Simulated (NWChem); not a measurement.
Two isomers of C5H8, each optimised at PBE0/def2-SVP with NWChem. Flexible species stand in one conformer each, which need not be the lowest. For one or both, no frequency run checked for a minimum.

A: C=CCC=C
B: C=C/C=C/C

Problem. Which is lower in energy, by how much, and how do their other properties compare?

Solution. B is lower by 9.4 kcal/mol in electronic energy.
```csv
,A,B
highest occupied level (eV),-7.38,-6.39
orbital gap (eV),7.57,5.85
dipole (D),0.29,0.68
```
